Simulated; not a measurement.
# YTe: the cost of one run

Method: DFT r2SCAN, scalar-relativistic, plane waves, PAW.

1 further run of the same task is left out (set aside as unsound or not needed). Runs told in other sessions of the task aren't counted.

### 1 Starting point

It takes space group Fm-3m (No. 225, cubic). Conventional cell: a = 5.526 Å, b = 5.526 Å, c = 5.526 Å, α = 90.00°, β = 90.00°, γ = 90.00°. Y (site symmetry m-3m) is surrounded by 6 S at 2.76 Å. S (site symmetry m-3m) is surrounded by 6 Y at 2.76 Å.

Coordinates:

```xyz
2
Lattice="0.0000 2.7631 2.7631 2.7631 0.0000 2.7631 2.7631 2.7631 0.0000" Properties=species:S:1:pos:R:3 pbc="T T T"
Y     2.7631    2.7631    2.7631
S     0.0000    0.0000    0.0000
```

It is the result of an earlier relaxation at this level (volume 21.10 Å³/atom; gap on the mesh: none (metal)).

### 2 The substitution S → Te

The start of YTe: fractional positions of relaxed YS, cell scaled by 1.076, a guess from tabulated radii.

### 3 Probe: one point at the start (YTe)

input.yaml

```yaml
crystal:
  lattice:
    - [0.0, 2.9725861395, 2.9725861395]
    - [2.9725861395, 0.0, 2.9725861395]
    - [2.9725861395, 2.9725861395, 0.0]
  atoms:
    - { symbol: "Y", position: [0.5, 0.5, 0.5] }
    - { symbol: Te, position: [0.0, 0.0, 0.0] }
basis:
  ecutwfc: 500
kpoints:
  mp_grid: { grid: [6, 6, 6] }
hamiltonian:
  xc: r2scan
scf:
  occupations: { method: gaussian, width: 0.1 }
output:
  forces: true
  stress: true
  eigenvalues: true
```

The run is started by

```
$ dft run input.yaml --threads 1 --pin off --max-ram 2560MiB --backend cpu --events-out ev --progress --plain --runs-dir out
```

Q: Estimate wall time and peak memory on 1 thread of Arm Neoverse V2, shared host.

About 2.7 s, with a peak of 0.44 GiB.
